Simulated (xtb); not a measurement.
# CH5BFIn (SMILES B[CH](F)[InH2]): GFN1-xTB

Aim: the vertical singlet–triplet gap of CH5BFIn at GFN1-xTB, from 2 runs. 

Program for the calculation: xtb 6.7.1.

3 further runs of the same task are left out: 3 set aside as unsound or not needed.

## Step 1: The molecule

CH5BFIn: 9 atoms, total charge 0, spin state singlet. SMILES: `B[CH](F)[InH2]`. Geometry: a GFN2-xTB relaxation, a rough one for these elements and not checked as a minimum.

Bond lengths: B1–C2 1.499 Å, C2–F3 1.391 Å, C2–In4 2.339 Å, B1–H5 1.175 Å, B1–H6 1.175 Å, C2–H7 1.090 Å, In4–H8 1.757 Å, In4–H9 1.737 Å. Some angles: B1–C2–F3 121.6°, B1–C2–In4 87.6°, F3–C2–In4 96.0°, B1–C2–H7 126.1°, F3–C2–H7 107.6°, In4–C2–H7 109.1°, C2–B1–H5 117.4°, C2–B1–H6 120.5°, C2–In4–H8 129.0°, C2–In4–H9 113.2°.

## Step 2: Energy and gradient at GFN1-xTB

File .CHRG:

```
0
```

File .UHF:

```
0
```

File input.xyz:

```xyz
9
start
B      1.23484     0.36108    -0.50242
C     -0.16891     0.88561    -0.54153
F     -0.62357     1.81828     0.38445
In    -0.80205    -1.00316     0.68341
H      1.56665    -0.36343    -1.36627
H      1.95255     0.64400     0.38390
H     -0.80096     0.96469    -1.42645
H     -0.76527    -2.69365     0.20494
H     -1.59329    -0.61341     2.17997
```

Run with:

```
$ xtb input.xyz --grad --json --gfn 1 > run.log 2> xtb.err
```

The log of the run:

```text
* xtb version 6.7.1
[...]
          :  # basis functions                  32          :
[...]
          :  # electrons                        22          :
[...]
          :  Hamiltonian                  GFN1-xTB          :
[...]
          :  net charge                          0          :
          :  unpaired electrons                  0          :
[...]
   *** convergence criteria satisfied after 9 iterations ***
[...]
         ::                     SUMMARY                     ::
         :::::::::::::::::::::::::::::::::::::::::::::::::::::
         :: total energy             -12.817340784973 Eh    ::
         :: gradient norm              0.032568648209 Eh/a0 ::
         :: HOMO-LUMO gap              4.576556049709 eV    ::
         ::.................................................::
         :: SCC energy               -12.898325118898 Eh    ::
         :: -> electrostatic           0.022277452967 Eh    ::
         :: repulsion energy           0.083277693512 Eh    ::
         :: dispersion energy         -0.002293359588 Eh    ::
         :: halogen bond corr.         0.000000000000 Eh    ::
         :: add. restraining           0.000000000000 Eh    ::
         :: total charge              -0.000000000000 e     ::
         :::::::::::::::::::::::::::::::::::::::::::::::::::::
[...]
        11        2.0000           -0.3969733             -10.8022 (HOMO)
        12                         -0.2287879              -6.2256 (LUMO)
[...]
     #   Z sym  total        # sym  WBO       # sym  WBO       # sym  WBO
 ---------------------------------------------------------------------------
     1   5 B    3.524 --     2 C    1.315     6 H    0.932     5 H    0.930
                             4 In   0.210
     2   6 C    3.811 --     1 B    1.315     7 H    0.952     3 F    0.878
                             4 In   0.459     8 H    0.105
     3   9 F    1.038 --     2 C    0.878
     4  49 In   2.264 --     9 H    0.730     8 H    0.714     2 C    0.459
                             1 B    0.210
     5   1 H    0.994 --     1 B    0.930
     6   1 H    0.994 --     1 B    0.932
     7   1 H    1.012 --     2 C    0.952
     8   1 H    1.001 --     4 In   0.714     9 H    0.139     2 C    0.105
     9   1 H    1.003 --     4 In   0.730     8 H    0.139
 ---------------------------------------------------------------------------
[...]
          | TOTAL ENERGY              -12.817340784973 Eh   |
          | GRADIENT NORM               0.032568648209 Eh/α |
          | HOMO-LUMO GAP               4.576556049709 eV   |
           -------------------------------------------------
[...]
```

Standard error:

```text
normal termination of xtb
```

Wall time 0.042 s (1 thread of Intel Xeon Platinum 8259CL at 2.50GHz (Skylake/Cascade Lake), shared host).

## Step 3: The triplet: the charge distribution at GFN1-xTB

.CHRG is that of step 2.

File .UHF:

```
2
```

File xcontrol:

```
$scc
   broydamp=0.2
$end
```

File in.coord:

```
$coord angs
     1.2348400     0.3610800    -0.5024200  B
    -0.1689100     0.8856100    -0.5415300  C
    -0.6235700     1.8182800     0.3844500  F
    -0.8020500    -1.0031600     0.6834100  In
     1.5666500    -0.3634300    -1.3662700  H
     1.9525500     0.6440000     0.3839000  H
    -0.8009600     0.9646900    -1.4264500  H
    -0.7652700    -2.6936500     0.2049400  H
    -1.5932900    -0.6134100     2.1799700  H
$end
```

Run with:

```
$ xtb --vfukui --gfn 1 --input xcontrol -- in.coord > out.txt 2> xtb.err
```

The log of the run:

```text
* xtb version 6.7.1
[...]
          :  # basis functions                  32          :
[...]
          :  # electrons                        22          :
[...]
          :  Hamiltonian                  GFN1-xTB          :
[...]
          :  net charge                          0          :
          :  unpaired electrons                  2          :
[...]
   *** convergence criteria satisfied after 13 iterations ***
[...]
         ::                     SUMMARY                     ::
         :::::::::::::::::::::::::::::::::::::::::::::::::::::
         :: total energy             -12.641112514063 Eh    ::
         :: gradient norm              0.150536725996 Eh/a0 ::
         :: HOMO-LUMO gap              0.475112355181 eV    ::
         ::.................................................::
         :: SCC energy               -12.722096847987 Eh    ::
         :: -> electrostatic           0.017870387193 Eh    ::
         :: repulsion energy           0.083277693512 Eh    ::
         :: dispersion energy         -0.002293359588 Eh    ::
         :: halogen bond corr.         0.000000000000 Eh    ::
         :: add. restraining           0.000000000000 Eh    ::
         :: total charge               0.000000000000 e     ::
         :::::::::::::::::::::::::::::::::::::::::::::::::::::
[...]
        12        0.9999           -0.2243864              -6.1059 (HOMO)
        13        0.0001           -0.2069263              -5.6308 (LUMO)
[...]
     #   Z sym  total        # sym  WBO       # sym  WBO       # sym  WBO
 ---------------------------------------------------------------------------
     1   5 B    3.354 --     6 H    0.925     5 H    0.922     2 C    0.901
                             4 In   0.465
     2   6 C    3.332 --     3 F    1.002     7 H    0.964     1 B    0.901
                             4 In   0.369
     3   9 F    1.156 --     2 C    1.002
     4  49 In   2.420 --     9 H    0.718     8 H    0.700     1 B    0.465
                             2 C    0.369
     5   1 H    0.994 --     1 B    0.922
     6   1 H    0.996 --     1 B    0.925
     7   1 H    1.019 --     2 C    0.964
     8   1 H    1.005 --     4 In   0.700     9 H    0.194
     9   1 H    1.006 --     4 In   0.718     8 H    0.194
 ---------------------------------------------------------------------------
[...]
          | TOTAL ENERGY              -12.641112514063 Eh   |
          | GRADIENT NORM               0.150536725996 Eh/α |
          | HOMO-LUMO GAP               0.475112355181 eV   |
           -------------------------------------------------
[...]
```

Standard error:

```text
normal termination of xtb
```

Wall time 0.062 s (1 thread of Intel Xeon Platinum 8259CL at 2.50GHz (Skylake/Cascade Lake), shared host).

Atomic charges (e):

| atom | Mulliken | CM5 |
| --- | --- | --- |
| B1 | -0.076 | -0.389 |
| C2 | +0.183 | +0.214 |
| F3 | -0.229 | -0.252 |
| In4 | +0.336 | +0.280 |
| H5 | -0.078 | +0.031 |
| H6 | -0.066 | +0.043 |
| H7 | +0.025 | +0.086 |
| H8 | -0.049 | -0.009 |
| H9 | -0.046 | -0.004 |

## Step 4: Results

Level: GFN1-xTB.

| quantity | value |
| --- | --- |
| singlet: total energy | -12.81734 Eh |
| singlet: dipole moment | 2.96 D |
| singlet: HOMO energy | -10.80 eV |
| singlet: LUMO energy | -6.23 eV |
| singlet: HOMO–LUMO gap | 4.58 eV |
| singlet: dispersion energy | -6.02 kJ/mol |
| singlet: largest force on an atom | 1.204 eV/Å |
| triplet: total energy | -12.64111 Eh |
| triplet: dipole moment | 4.14 D |
| triplet: HOMO energy (partly filled) | -6.11 eV |
| triplet: LUMO energy | -5.63 eV |
| triplet: dispersion energy | -6.02 kJ/mol |
| vertical energy of the triplet above the singlet | 4.795 eV |

In words: The method runs without spin polarisation, so open shells lack the exchange term that lowers high spin: such gaps come out too high and can have the wrong sign. The largest force (singlet) is 1.20 eV/Å: the shape isn't a stationary point for this species at this level. At this shape the triplet lies 4.80 eV (111 kcal/mol) above the singlet. Mulliken charges (singlet) run from -0.29 on F3 to +0.41 on In4.
